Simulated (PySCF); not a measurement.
# Changing the system itself: NaHg

One physical setting of the base script is moved in each run, with the edits that it forces.

The runs use PySCF 2.14.0; method and basis as typed in the scripts.

6 further runs of the same task are left out: 6 that didn't finish.

**1. The starting structure**

NaHg: 2 atoms, charge 0, spin multiplicity 2.

Bond lengths: Na1–Hg2 2.803 Å.

**2. The run that the others are compared with**

input.py

```python
from pyscf import gto, scf, mcscf

mol = gto.M(
    atom='Na 0 0 0; Hg 0 0 2.803',
    basis='def2-svp',
    ecp={'Hg': 'def2-svp'},
    charge=0,
    spin=1,
    verbose=4,
)
mf = scf.ROHF(mol)
mf.kernel()
mc = mcscf.CASSCF(mf, 5, 5)
mc.kernel()
mc.analyze()
mf.dip_moment()
print('orbital energies (hartree):', mf.mo_energy[..., max(0, mol.nelec[1]-3):mol.nelec[0]+3].round(4))
```

Run with:

```bash
> OMP_NUM_THREADS=1 python input.py
```

Its log is not repeated here.

It gives: E(SCF) = -314.327835 Eh, 10 cycles, E(CAS) − E(SCF) = -0.01957 Eh, μ = 2.00 D (of the SCF density).

The bond length is a typed value, not an optimised one.

**3. Bond 2.887 Å**

Edit 1 changes bond length: 2.803 Å → 2.887 Å.

input.py, as its differences from that of step 2:

```diff
@@ -3,3 +3,3 @@
 mol = gto.M(
-    atom='Na 0 0 0; Hg 0 0 2.803',
+    atom='Na 0 0 0; Hg 0 0 2.887',
     basis='def2-svp',
```

Run with:

```bash
> OMP_NUM_THREADS=1 python input.py
```

Log:

```text
PySCF version 2.14.0

[INPUT] verbose = 4
[INPUT] num. atoms = 2
[INPUT] num. electrons = 31
[INPUT] charge = 0
[INPUT] spin (= nelec alpha-beta = 2S) = 1
[INPUT] symmetry False subgroup None
[INPUT] Mole.unit = angstrom
[INPUT] Symbol           X                Y                Z      unit          X                Y                Z       unit  Magmom
[INPUT]  1 Na     0.000000000000   0.000000000000   0.000000000000 AA    0.000000000000   0.000000000000   0.000000000000 Bohr   0.0
[INPUT]  2 Hg     0.000000000000   0.000000000000   2.887000000000 AA    0.000000000000   0.000000000000   5.455639321619 Bohr   0.0

nuclear repulsion = 40.3252464157949
number of shells = 19
number of NR pGTOs = 90
number of NR cGTOs = 47
basis = def2-svp
ecp = {'Hg': 'def2-svp'}

******** <class 'pyscf.scf.rohf.ROHF'> ********
method = ROHF
initial guess = minao
damping factor = 0
level_shift factor = 0
DIIS = <class 'pyscf.scf.diis.CDIIS'>
diis_start_cycle = 1
diis_space = 8
diis_damp = 0
SCF conv_tol = 1e-09
SCF conv_tol_grad = None
SCF max_cycles = 50
direct_scf = True
direct_scf_tol = 1e-13
num. doubly occ = 15  num. singly occ = 1
Set gradient conv threshold to 3.16228e-05
init E= -302.15078632965
  HOMO = -0.407374118497984  LUMO = -0.36866134628089  gap/eV = 1.05343
cycle= 1 E= -313.846530145227  delta_E= -11.7  |g|= 1.38  |ddm|= 11.3
  HOMO = -0.0160856596138998  LUMO = 0.0615469215625323  gap/eV = 2.11249
cycle= 2 E= -314.117316413945  delta_E= -0.271  |g|= 0.996  |ddm|= 3.26
  HOMO = -0.0363586621904872  LUMO = 0.0426957202197605  gap/eV = 2.15118
cycle= 3 E= -314.327278486946  delta_E= -0.21  |g|= 0.0575  |ddm|= 1.08
  HOMO = -0.0634578610595966  LUMO = 0.0440542278025749  gap/eV = 2.92555
cycle= 4 E= -314.329922406843  delta_E= -0.00264  |g|= 0.0241  |ddm|= 0.384
  HOMO = -0.062103831495385  LUMO = 0.0470868923266626  gap/eV = 2.97123
cycle= 5 E= -314.330359420744  delta_E= -0.000437  |g|= 0.0113  |ddm|= 0.102
  HOMO = -0.0610794707985107  LUMO = 0.0492706636562252  gap/eV = 3.00278
cycle= 6 E= -314.330498357054  delta_E= -0.000139  |g|= 0.00272  |ddm|= 0.0965
  HOMO = -0.0611872981271517  LUMO = 0.0491248205709508  gap/eV = 3.00175
cycle= 7 E= -314.330505637549  delta_E= -7.28e-06  |g|= 0.000631  |ddm|= 0.0166
  HOMO = -0.0613603675689447  LUMO = 0.0491684955554258  gap/eV = 3.00764
cycle= 8 E= -314.330505942067  delta_E= -3.05e-07  |g|= 8.53e-05  |ddm|= 0.00205
  HOMO = -0.0613646381558794  LUMO = 0.0491891981619039  gap/eV = 3.00832
cycle= 9 E= -314.330505957436  delta_E= -1.54e-08  |g|= 1.95e-05  |ddm|= 0.000537
  HOMO = -0.0613702360737278  LUMO = 0.0491933844717267  gap/eV = 3.00859
cycle= 10 E= -314.330505958353  delta_E= -9.17e-10  |g|= 3.71e-06  |ddm|= 0.000162
  HOMO = -0.0613711041773399  LUMO = 0.0491942270359537  gap/eV = 3.00864
Extra cycle  E= -314.330505958394  delta_E= -4.1e-11  |g|= 1.83e-06  |ddm|= 2.13e-05
converged SCF energy = -314.330505958394

******** <class 'pyscf.mcscf.mc1step.CASSCF'> ********
CAS (3e+2e, 5o), ncore = 13, nvir = 29
max_cycle_macro = 50
max_cycle_micro = 4
conv_tol = 1e-07
conv_tol_grad = None
orbital rotation max_stepsize = 0.02
orbital rotation threshold for CI restart = 0.01
augmented hessian ah_max_cycle = 30
augmented hessian ah_conv_tol = 1e-12
augmented hessian ah_linear dependence = 1e-14
augmented hessian ah_level shift = 1e-08
augmented hessian ah_start_tol = 2.5
augmented hessian ah_start_cycle = 3
augmented hessian ah_grad_trust_region = 3
kf_trust_region = 3
kf_interval = 4
ci_response_space = 4
ci_grad_trust_region = 3
with_dep4 0
natorb = False
canonicalization = True
sorting_mo_energy = False
ao2mo_level = 2
internal_rotation = False
******** <class 'pyscf.fci.direct_spin1.FCISolver'> ********
max. cycles = 50
conv_tol = 1e-08
davidson only = False
linear dependence = 1e-12
level shift = 0.001
max iter space = 12
nroots = 1
pspace_size = 400
spin = None
CASCI E = -314.335178462620  S^2 = 0.7500000
Set conv_tol_grad to 0.000316228
macro iter   1 ( 21 JK    4 micro), CASSCF E = -314.347154936117  dE = -1.19764735e-02  S^2 = 0.7500000
               |grad[o]|=0.0095  |grad[c]|=0.0204  |ddm|=0.0288  |maxRot[o]|=0.307
macro iter   2 ( 17 JK    4 micro), CASSCF E = -314.349697448094  dE = -2.54251198e-03  S^2 = 0.7500000
               |grad[o]|=0.0111  |grad[c]|=0.0215  |ddm|=0.0164  |maxRot[o]|= 0.22
macro iter   3 ( 17 JK    4 micro), CASSCF E = -314.350033718677  dE = -3.36270583e-04  S^2 = 0.7500000
               |grad[o]|=0.011  |grad[c]|=0.00426  |ddm|=0.00472  |maxRot[o]|=0.0434
macro iter   4 ( 13 JK    4 micro), CASSCF E = -314.350042561617  dE = -8.84293979e-06  S^2 = 0.7500000
               |grad[o]|=0.000857  |grad[c]|=0.000673  |ddm|=0.000646  |maxRot[o]|=0.00894
macro iter   5 (  3 JK    1 micro), CASSCF E = -314.350042647653  dE = -8.60359819e-08  S^2 = 0.7500000
               |grad[o]|=8.55e-05  |grad[c]|=9.53e-05  |ddm|=3.76e-05  |maxRot[o]|=0.00107
1-step CASSCF converged in   5 macro ( 71 JK  17 micro) steps
CASSCF canonicalization
Density matrix diagonal elements [1.99173593 1.97628071 0.99976823 0.01610756 0.01610756]
CASSCF energy = -314.350042647653
CASCI E = -314.350042647653  E(CI) = -5.46706246229701  S^2 = 0.7500000
Natural occ [1.99173593 1.97631354 0.9997354  0.01610756 0.01610756]
Natural orbital (expansion on meta-Lowdin AOs) in CAS space
               #1        #2        #3        #4        #5
0 Na 1s         -0.00000   0.00054   0.00106   0.00000   0.00000
0 Na 2s         -0.00000   0.00333   0.00982  -0.00000  -0.00000
0 Na 3s         -0.00000   0.20496   0.95128  -0.00000  -0.00000
0 Na 4s         -0.00000   0.01638   0.01481  -0.00000  -0.00000
0 Na 2px        -0.00000   0.00000  -0.00000  -0.00003   0.00084
0 Na 2py         0.00000   0.00000  -0.00000   0.00084   0.00003
0 Na 2pz        -0.00000   0.00164  -0.00226  -0.00000  -0.00000
0 Na 3px        -0.00000   0.00000  -0.00000  -0.00723   0.21902
0 Na 3py         0.00000   0.00000  -0.00000   0.22527   0.00744
0 Na 3pz         0.00000   0.00013  -0.00982   0.00000   0.00000
0 Na 3dxy        0.03504  -0.00000  -0.00000   0.00000  -0.00000
0 Na 3dyz        0.00000   0.00000  -0.00000   0.22348   0.00739
0 Na 3dz^2       0.00000  -0.02635   0.05203   0.00000   0.00000
0 Na 3dxz       -0.00000   0.00000  -0.00000  -0.00704   0.21265
0 Na 3dx2-y2    -0.00618  -0.00000  -0.00000  -0.00000  -0.00000
1 Hg 5s         -0.00000   0.02809  -0.00684   0.00000   0.00000
1 Hg 6s         -0.00000   0.91178  -0.23715  -0.00000  -0.00000
1 Hg 7s         -0.00000   0.00527  -0.12839  -0.00000  -0.00000
1 Hg 8s          0.00000   0.03437  -0.04331  -0.00000  -0.00000
1 Hg 9s          0.00000   0.00008   0.01425   0.00000   0.00000
1 Hg 10s        -0.00000  -0.07300  -0.01181  -0.00000  -0.00000
1 Hg 5px         0.00000  -0.00000   0.00000  -0.00573   0.17196
1 Hg 5py        -0.00000  -0.00000   0.00000   0.17196   0.00573
1 Hg 5pz        -0.00000   0.00157   0.07430  -0.00000  -0.00000
1 Hg 6px         0.00000  -0.00000  -0.00000  -0.02702   0.81397
1 Hg 6py         0.00000   0.00000  -0.00000   0.81043   0.02691
1 Hg 6pz         0.00000  -0.06280  -0.08323  -0.00000  -0.00000
1 Hg 7px         0.00000  -0.00000  -0.00000  -0.01269   0.38391
1 Hg 7py        -0.00000  -0.00000  -0.00000   0.37541   0.01241
1 Hg 7pz         0.00000  -0.09718  -0.05199  -0.00000  -0.00000
1 Hg 5dxy        0.00000  -0.29628  -0.04136   0.00000   0.00000
1 Hg 5dyz        0.00000  -0.00000  -0.00000  -0.00034   0.01053
1 Hg 5dz^2      -0.10025  -0.00000  -0.00000   0.00000  -0.00000
1 Hg 5dxz        0.85369  -0.00000  -0.00000  -0.00000   0.00000
1 Hg 5dx2-y2    -0.00000  -0.00000  -0.00000   0.01050   0.00034
1 Hg 6dxy       -0.00000   0.13103   0.00919  -0.00000  -0.00000
1 Hg 6dyz        0.00000  -0.00000   0.00000   0.00060  -0.01814
1 Hg 6dz^2       0.06000   0.00000  -0.00000   0.00000  -0.00000
1 Hg 6dxz        0.50626  -0.00000   0.00000   0.00000  -0.00000
1 Hg 6dx2-y2     0.00000   0.00000  -0.00000  -0.07005  -0.00232
1 Hg 5f-3       -0.00040   0.00000  -0.00000  -0.00000   0.00000
1 Hg 5f-2       -0.00000  -0.00000  -0.00000  -0.16047  -0.00535
1 Hg 5f-1        0.00000  -0.00112   0.00051   0.00000   0.00000
1 Hg 5f+0        0.00000  -0.00000  -0.00000   0.00534  -0.16004
1 Hg 5f+1        0.00002   0.00000  -0.00000   0.00000   0.00000
1 Hg 5f+2        0.00000  -0.00000   0.00000   0.04006   0.19644
1 Hg 5f+3        0.00000   0.00000  -0.00000   0.19644  -0.04006
<mo_coeff-mcscf|mo_coeff-hf>  1      1        1.00000000
<mo_coeff-mcscf|mo_coeff-hf>  2      2        0.99999509
<mo_coeff-mcscf|mo_coeff-hf>  3      3        0.99999820
<mo_coeff-mcscf|mo_coeff-hf>  4      4        0.57264622
<mo_coeff-mcscf|mo_coeff-hf>  4      5        0.81980071
<mo_coeff-mcscf|mo_coeff-hf>  5      4        0.81980071
<mo_coeff-mcscf|mo_coeff-hf>  5      5       -0.57264622
<mo_coeff-mcscf|mo_coeff-hf>  6      6        0.99999996
<mo_coeff-mcscf|mo_coeff-hf>  7      7        0.99999667
<mo_coeff-mcscf|mo_coeff-hf>  8      8       -0.61366055
<mo_coeff-mcscf|mo_coeff-hf>  8      9        0.78956996
<mo_coeff-mcscf|mo_coeff-hf>  9      8        0.78956996
<mo_coeff-mcscf|mo_coeff-hf>  9      9        0.61366055
<mo_coeff-mcscf|mo_coeff-hf>  10     11       0.99285355
<mo_coeff-mcscf|mo_coeff-hf>  11     12       0.99285355
<mo_coeff-mcscf|mo_coeff-hf>  12     13       0.99886890
<mo_coeff-mcscf|mo_coeff-hf>  13     10       0.94616655
<mo_coeff-mcscf|mo_coeff-hf>  14     14       0.99885385
<mo_coeff-mcscf|mo_coeff-hf>  15     15       0.94609637
<mo_coeff-mcscf|mo_coeff-hf>  16     16       0.99997770
<mo_coeff-mcscf|mo_coeff-hf>  17     17       0.67099795
<mo_coeff-mcscf|mo_coeff-hf>  17     36       0.47267245
<mo_coeff-mcscf|mo_coeff-hf>  18     18       0.67099795
<mo_coeff-mcscf|mo_coeff-hf>  18     35       0.47267245
<mo_coeff-mcscf|mo_coeff-hf>  19     19       0.99998982
<mo_coeff-mcscf|mo_coeff-hf>  20     18       0.59506454
<mo_coeff-mcscf|mo_coeff-hf>  20     20       0.53280190
<mo_coeff-mcscf|mo_coeff-hf>  20     21       0.60090215
<mo_coeff-mcscf|mo_coeff-hf>  21     17       0.59506454
<mo_coeff-mcscf|mo_coeff-hf>  21     20       0.60090215
<mo_coeff-mcscf|mo_coeff-hf>  21     21      -0.53280190
<mo_coeff-mcscf|mo_coeff-hf>  22     22       0.99999573
<mo_coeff-mcscf|mo_coeff-hf>  23     23       0.99996234
<mo_coeff-mcscf|mo_coeff-hf>  24     24       0.99998159
<mo_coeff-mcscf|mo_coeff-hf>  25     25       0.99999938
<mo_coeff-mcscf|mo_coeff-hf>  26     26       0.99999871
<mo_coeff-mcscf|mo_coeff-hf>  27     27       0.99619844
<mo_coeff-mcscf|mo_coeff-hf>  28     28       0.99619844
<mo_coeff-mcscf|mo_coeff-hf>  29     29       0.99999221
<mo_coeff-mcscf|mo_coeff-hf>  30     31       0.96705771
<mo_coeff-mcscf|mo_coeff-hf>  31     30       0.96704347
<mo_coeff-mcscf|mo_coeff-hf>  32     32      -0.48711598
<mo_coeff-mcscf|mo_coeff-hf>  32     33       0.70937054
<mo_coeff-mcscf|mo_coeff-hf>  33     32       0.70937054
<mo_coeff-mcscf|mo_coeff-hf>  33     33       0.48711598
<mo_coeff-mcscf|mo_coeff-hf>  34     34       0.99998517
<mo_coeff-mcscf|mo_coeff-hf>  35     35       0.74164468
<mo_coeff-mcscf|mo_coeff-hf>  36     36       0.74164468
<mo_coeff-mcscf|mo_coeff-hf>  37     37       0.99999951
<mo_coeff-mcscf|mo_coeff-hf>  38     40       0.72984179
<mo_coeff-mcscf|mo_coeff-hf>  38     44       0.56143383
<mo_coeff-mcscf|mo_coeff-hf>  39     41       0.72984179
<mo_coeff-mcscf|mo_coeff-hf>  39     43      -0.56143383
<mo_coeff-mcscf|mo_coeff-hf>  40     39       0.98866126
<mo_coeff-mcscf|mo_coeff-hf>  41     38       0.98866126
<mo_coeff-mcscf|mo_coeff-hf>  42     40      -0.50787887
<mo_coeff-mcscf|mo_coeff-hf>  42     43       0.69917624
<mo_coeff-mcscf|mo_coeff-hf>  43     41      -0.50787887
<mo_coeff-mcscf|mo_coeff-hf>  43     44       0.69917624
<mo_coeff-mcscf|mo_coeff-hf>  44     42       0.99999973
<mo_coeff-mcscf|mo_coeff-hf>  45     45       0.99999990
<mo_coeff-mcscf|mo_coeff-hf>  46     46       1.00000000
<mo_coeff-mcscf|mo_coeff-hf>  47     47       1.00000000
** Largest CI components **
  [alpha occ-orbitals] [beta occ-orbitals]            CI coefficient
  [0 1 2]              [0 1]                          -0.991904120467
 ** Mulliken pop on meta-lowdin orthogonal AOs  **
 ** Mulliken pop  **
pop of  0 Na 1s           2.00000
pop of  0 Na 2s           1.99975
pop of  0 Na 3s           1.03447
pop of  0 Na 4s           0.02512
pop of  0 Na 2px          1.99998
pop of  0 Na 2py          1.99998
pop of  0 Na 2pz          1.99991
pop of  0 Na 3px          0.03110
pop of  0 Na 3py          0.01741
pop of  0 Na 3pz          0.02193
pop of  0 Na 3dxy         0.00248
pop of  0 Na 3dyz         0.03447
pop of  0 Na 3dz^2        0.03544
pop of  0 Na 3dxz         0.07375
pop of  0 Na 3dx2-y2      0.00547
pop of  1 Hg 5s           1.78113
pop of  1 Hg 6s           1.90027
pop of  1 Hg 7s           0.02133
pop of  1 Hg 8s           0.04566
pop of  1 Hg 9s           0.00102
pop of  1 Hg 10s          0.18900
pop of  1 Hg 5px          1.65562
pop of  1 Hg 5py          1.65562
pop of  1 Hg 5pz          1.66538
pop of  1 Hg 6px          0.22984
pop of  1 Hg 6py          0.22779
pop of  1 Hg 6pz          0.25894
pop of  1 Hg 7px          0.14081
pop of  1 Hg 7py          0.12316
pop of  1 Hg 7pz          0.19976
pop of  1 Hg 5dxy         1.46849
pop of  1 Hg 5dyz         1.47014
pop of  1 Hg 5dz^2        1.47859
pop of  1 Hg 5dxz         1.47191
pop of  1 Hg 5dx2-y2      1.47960
pop of  1 Hg 6dxy         0.32846
pop of  1 Hg 6dyz         0.41379
pop of  1 Hg 6dz^2        0.51582
pop of  1 Hg 6dxz         0.51746
pop of  1 Hg 6dx2-y2      0.47700
pop of  1 Hg 5f-3         0.00000
pop of  1 Hg 5f-2         0.00042
pop of  1 Hg 5f-1         0.00000
pop of  1 Hg 5f+0         0.00043
pop of  1 Hg 5f+1         0.00000
pop of  1 Hg 5f+2         0.00065
pop of  1 Hg 5f+3         0.00065
 ** Mulliken atomic charges  **
charge of    0Na =     -0.28127
charge of    1Hg =      0.28127
Mulliken spin population analysis on meta-Lowdin AOs:
 ** Mulliken pop on meta-lowdin orthogonal AOs  **
 ** Mulliken pop  **
pop of  0 Na 1s           0.00000
pop of  0 Na 2s           0.00010
pop of  0 Na 3s           0.90608
pop of  0 Na 4s           0.00022
pop of  0 Na 2px          0.00000
pop of  0 Na 2py          0.00000
pop of  0 Na 2pz          0.00001
pop of  0 Na 3px          0.00000
pop of  0 Na 3py          0.00000
pop of  0 Na 3pz          0.00010
pop of  0 Na 3dxy         0.00000
pop of  0 Na 3dyz         0.00000
pop of  0 Na 3dz^2        0.00270
pop of  0 Na 3dxz         0.00000
pop of  0 Na 3dx2-y2      0.00000
pop of  1 Hg 5s           0.00005
pop of  1 Hg 6s           0.05488
pop of  1 Hg 7s           0.01647
pop of  1 Hg 8s           0.00187
pop of  1 Hg 9s           0.00020
pop of  1 Hg 10s          0.00015
pop of  1 Hg 5px          0.00000
pop of  1 Hg 5py          0.00000
pop of  1 Hg 5pz          0.00552
pop of  1 Hg 6px          0.00000
pop of  1 Hg 6py          0.00000
pop of  1 Hg 6pz          0.00696
pop of  1 Hg 7px          0.00000
pop of  1 Hg 7py          0.00000
pop of  1 Hg 7pz          0.00274
pop of  1 Hg 5dxy         0.00182
pop of  1 Hg 5dyz         0.00000
pop of  1 Hg 5dz^2        0.00000
pop of  1 Hg 5dxz         0.00003
pop of  1 Hg 5dx2-y2      0.00000
pop of  1 Hg 6dxy         0.00010
pop of  1 Hg 6dyz         0.00000
pop of  1 Hg 6dz^2        0.00000
pop of  1 Hg 6dxz         0.00001
pop of  1 Hg 6dx2-y2      0.00000
pop of  1 Hg 5f-3         0.00000
pop of  1 Hg 5f-2         0.00000
pop of  1 Hg 5f-1         0.00000
pop of  1 Hg 5f+0         0.00000
pop of  1 Hg 5f+1         0.00000
pop of  1 Hg 5f+2         0.00000
pop of  1 Hg 5f+3         0.00000
 ** Mulliken atomic charges  **
charge of    0Na =     10.09080
charge of    1Hg =     19.90920
spop of 0 Na 1s         0.00000
spop of 0 Na 2s         0.00010
spop of 0 Na 3s         0.90608
spop of 0 Na 4s         0.00022
spop of 0 Na 2px        0.00000
spop of 0 Na 2py        0.00000
spop of 0 Na 2pz        0.00001
spop of 0 Na 3px        0.00000
spop of 0 Na 3py        0.00000
spop of 0 Na 3pz        0.00010
spop of 0 Na 3dxy       0.00000
spop of 0 Na 3dyz       0.00000
spop of 0 Na 3dz^2      0.00270
spop of 0 Na 3dxz       0.00000
spop of 0 Na 3dx2-y2    0.00000
spop of 1 Hg 5s         0.00005
spop of 1 Hg 6s         0.05488
spop of 1 Hg 7s         0.01647
spop of 1 Hg 8s         0.00187
spop of 1 Hg 9s         0.00020
spop of 1 Hg 10s        0.00015
spop of 1 Hg 5px        0.00000
spop of 1 Hg 5py        0.00000
spop of 1 Hg 5pz        0.00552
spop of 1 Hg 6px        0.00000
spop of 1 Hg 6py        0.00000
spop of 1 Hg 6pz        0.00696
spop of 1 Hg 7px        0.00000
spop of 1 Hg 7py        0.00000
spop of 1 Hg 7pz        0.00274
spop of 1 Hg 5dxy       0.00182
spop of 1 Hg 5dyz       0.00000
spop of 1 Hg 5dz^2      0.00000
spop of 1 Hg 5dxz       0.00003
spop of 1 Hg 5dx2-y2    0.00000
spop of 1 Hg 6dxy       0.00010
spop of 1 Hg 6dyz       0.00000
spop of 1 Hg 6dz^2      0.00000
spop of 1 Hg 6dxz       0.00001
spop of 1 Hg 6dx2-y2    0.00000
spop of 1 Hg 5f-3       0.00000
spop of 1 Hg 5f-2       0.00000
spop of 1 Hg 5f-1       0.00000
spop of 1 Hg 5f+0       0.00000
spop of 1 Hg 5f+1       0.00000
spop of 1 Hg 5f+2       0.00000
spop of 1 Hg 5f+3       0.00000
Mulliken atomic spins:
spin of  0Na =      0.90920
spin of  1Hg =      0.09080
Dipole moment(X, Y, Z, Debye):  0.00000, -0.00000,  1.88893
orbital energies (hartree): [-0.6261 -0.6261 -0.3578 -0.0614  0.0492  0.0492  0.0651]
```

Wall time 4 s (1 thread of Arm Neoverse N1, shared host).

This run: E(SCF) = -314.330506 Eh (-0.0727 eV from the base), 10 cycles, E(CAS) − E(SCF) = -0.01954 Eh, μ = 1.89 D (of the SCF density).

Natural occupations of the active orbitals: 1.99, 1.98, 1.00, 0.02, 0.02. All lie within 0.1 of a whole number.

[end of part 1 of 4]
